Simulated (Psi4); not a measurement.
**PBE0/def2-TZVP run of ZnHBr (SMILES [ZnH][Br])**

What is the energy change on altering one bond length of ZnHBr at PBE0/def2-TZVP? 

The results are computed with Psi4 1.11.

10 further runs of the same task are left out: 7 that didn't finish, 3 set aside as unsound or not needed.

### Step 1. Starting point

The species is ZnHBr (3 atoms), meant as a singlet with charge 0. As SMILES, `[ZnH][Br]`. The shape is that of a PBE0-D4/def2-TZVP optimisation.

Bond lengths: Zn1–Br2 2.242 Å, Zn1–H3 1.524 Å. Angles: Br2–Zn1–H3 180.0°.

### Step 2. The energy at PBE0/def2-TZVP

brhzn.dat

```
memory 1600 MB

molecule {
  Zn    -0.193800    -0.111300    -0.118200
  Br     1.589400     0.729900     0.948500
  H     -1.406500    -0.683300    -0.843500
  symmetry c1
  no_reorient
  no_com
}

set basis def2-TZVP
set puream true
set e_convergence 1e-09
set d_convergence 1e-08
set scf_type pk
set dft_radial_points 99
set dft_spherical_points 590

E, wfn = energy('pbe0', return_wfn=True)
oeprop(wfn, 'DIPOLE', 'WIBERG_LOWDIN_INDICES', 'MAYER_INDICES')
```

Run with:

```
$ psi4 brhzn.dat brhzn.out -n 1
```

brhzn.out:

```text
[...]
  Running in c1 symmetry.
[...]
  Nuclear repulsion =  263.194240811802104
[...]
  Multiplicity = 1
[...]
  Nalpha       = 33
  Nbeta        = 33
[...]
    Number of basis functions: 102
[...]
   @RKS iter   1: -4350.76355254666214   -1.53397e+00   4.28949e-02 ADIIS/DIIS
[...]
   @RKS iter  12: -4353.65113263011244   -9.09495e-12   3.44540e-09 DIIS
[...]
    Orbital Energies [Eh]
    ---------------------
    Doubly Occupied:
       1A   -483.243738     2A   -347.647656     3A    -62.644060
       4A    -56.416318     5A    -56.414853     6A    -56.414853
       7A    -42.389565     8A    -37.330591     9A    -37.330591
      10A    -37.328165    11A     -8.762982    12A     -6.569820
      13A     -6.564936    14A     -6.564936    15A     -4.933420
      16A     -3.309122    17A     -3.309122    18A     -3.305451
      19A     -2.656230    20A     -2.654641    21A     -2.654641
      22A     -2.650651    23A     -2.650650    24A     -0.775454
      25A     -0.569820    26A     -0.561989    27A     -0.561989
      28A     -0.561120    29A     -0.561120    30A     -0.383666
      31A     -0.334592    32A     -0.307389    33A     -0.307389
[...]
  @RKS Final Energy: -4353.65113263011244
   => Energetics <=
    Nuclear Repulsion Energy =            263.1942408118021035
    One-Electron Energy =               -6590.7771791497616505
    Two-Electron Energy =                2096.3771278680665091
    DFT Exchange-Correlation Energy =    -122.4453221602186233
    Empirical Dispersion Energy =           0.0000000000000000
    VV10 Nonlocal Energy =                  0.0000000000000000
    Total Energy =                      -4353.6511326301124427
[...]
 Multipole Moments:
 ------------------------------------------------------------------------------------
     Multipole            Electronic (a.u.)      Nuclear  (a.u.)        Total (a.u.)
 ------------------------------------------------------------------------------------
 L = 1.  Multiply by 2.5417464519 to convert [e a0] to [Debye]
 Dipole X            :        -91.9711624           91.4788071           -0.4923553
 Dipole Y            :        -40.9071403           40.6748431           -0.2322972
 Dipole Z            :        -54.7338161           54.4392302           -0.2945859
 Magnitude           :                                                    0.6189964
[...]
```

Run time: 7.2 s. Hardware: 1 thread of Intel Xeon 6975P-C (Granite Rapids), shared host; peak memory 0.64 GiB.

### Step 3. The distorted shape, same level

job.json

```json
{
  "schema_name": "qcschema_input",
  "schema_version": 1,
  "molecule": {
    "schema_name": "qcschema_molecule",
    "schema_version": 2,
    "symbols": ["Zn", "Br", "H"],
    "geometry": [0.77954037, 0.33010303, 0.46190387, 4.1493, 1.91974064, 2.47767472, -2.65789979, -1.29124986, -1.59398399],
    "molecular_charge": 0,
    "molecular_multiplicity": 1,
    "fix_symmetry": "c1"
  },
  "driver": "energy",
  "model": {
    "method": "pbe0",
    "basis": "def2-TZVP"
  },
  "keywords": {
    "reference": "rks",
    "puream": true,
    "e_convergence": 1e-09,
    "d_convergence": 1e-08,
    "scf_type": "pk",
    "dft_radial_points": 99,
    "dft_spherical_points": 590,
    "scf_properties": ["WIBERG_LOWDIN_INDICES", "MAYER_INDICES", "DIPOLE"]
  }
}
```

Run with:

```
$ psi4 --qcschema job.json -n 1 --memory 1600MB
```

stdout:

```text
[...]
  Running in c1 symmetry.
[...]
  Nuclear repulsion =  258.895332519199201
[...]
  Multiplicity = 1
[...]
  Nalpha       = 33
  Nbeta        = 33
[...]
    Number of basis functions: 102
[...]
   @RKS iter   1: -4350.44336716664020   -1.41503e+00   4.33539e-02 DIIS/ADIIS
[...]
   @RKS iter  13: -4353.58969498229271    3.63798e-12   1.71893e-09 DIIS
[...]
    Orbital Energies [Eh]
    ---------------------
    Doubly Occupied:
       1A   -483.257197     2A   -347.662816     3A    -62.657437
       4A    -56.429895     5A    -56.428133     6A    -56.428133
       7A    -42.400060     8A    -37.341748     9A    -37.341748
      10A    -37.339013    11A     -8.776307    12A     -6.583758
      13A     -6.577918    14A     -6.577918    15A     -4.945533
      16A     -3.322237    17A     -3.322237    18A     -3.316966
      19A     -2.670037    20A     -2.668190    21A     -2.668190
      22A     -2.663440    23A     -2.663440    24A     -0.787236
      25A     -0.575537    26A     -0.575537    27A     -0.573143
      28A     -0.573143    29A     -0.571753    30A     -0.385248
      31A     -0.318304    32A     -0.318304    33A     -0.287121
[...]
  @RKS Final Energy: -4353.58969498229271
   => Energetics <=
    Nuclear Repulsion Energy =            258.8953325191992008
    One-Electron Energy =               -6581.4271563477223026
    Two-Electron Energy =                2091.3235020806496323
    DFT Exchange-Correlation Energy =    -122.3813732344201242
    Empirical Dispersion Energy =           0.0000000000000000
    VV10 Nonlocal Energy =                  0.0000000000000000
    Total Energy =                      -4353.5896949822936222
[...]
 Multipole Moments:
 ------------------------------------------------------------------------------------
     Multipole            Electronic (a.u.)      Nuclear  (a.u.)        Total (a.u.)
 ------------------------------------------------------------------------------------
 L = 1.  Multiply by 2.5417464519 to convert [e a0] to [Debye]
 Dipole X            :         -0.0001498            0.0001031           -0.0000466
 Dipole Y            :         -0.0002198            0.0001514           -0.0000685
 Dipole Z            :          7.3170546           -7.4373954           -0.1203407
 Magnitude           :                                                    0.1203408
[...]
```

The result, in JSON:

```text
{
 "driver": "energy",
 "model": {
  "method": "pbe0",
  "basis": "def2-TZVP"
 },
 "success": true,
 "return_result": -4353.589694982293,
 "properties": {
  "calcinfo_nbasis": 102,
  "calcinfo_nmo": 102,
  "calcinfo_nalpha": 33,
  "calcinfo_nbeta": 33,
  "calcinfo_natom": 3,
  "nuclear_repulsion_energy": 258.8953325191992,
  "return_energy": -4353.589694982293,
  "scf_one_electron_energy": -6581.427156347722,
  "scf_two_electron_energy": 2091.3235020806496,
  "scf_xc_energy": -122.38137323442012,
  "scf_dipole_moment": [-4.663373259060984e-05, -6.845933463786287e-05, -0.12034073864187445],
  "scf_total_energy": -4353.589694982293,
  "scf_iterations": 13
 }
}
```

Run time: 6.6 s. Hardware: 1 thread of Intel Xeon 6975P-C (Granite Rapids), shared host; peak memory 0.78 GiB.

### Step 4. Outcome

At PBE0/def2-TZVP:

```
                                                          quantity           value
                                         first shape: total energy  -4353.65113 Eh
                                        first shape: dipole moment          1.57 D
                                          first shape: HOMO energy        -8.36 eV
                                          first shape: LUMO energy        -0.68 eV
                                        first shape: HOMO–LUMO gap         7.68 eV
                                     distorted shape: total energy  -4353.58969 Eh
                                    distorted shape: dipole moment          0.31 D
                                      distorted shape: HOMO energy        -7.81 eV
                                      distorted shape: LUMO energy        -2.49 eV
                                    distorted shape: HOMO–LUMO gap         5.32 eV
energy change with the Zn1–H3 bond stretched from 1.524 to 2.287 Å        1.672 eV
```

In words: With the Zn1–H3 bond stretched from 1.524 to 2.287 Å the energy rises by 1.67 eV (161 kJ/mol).
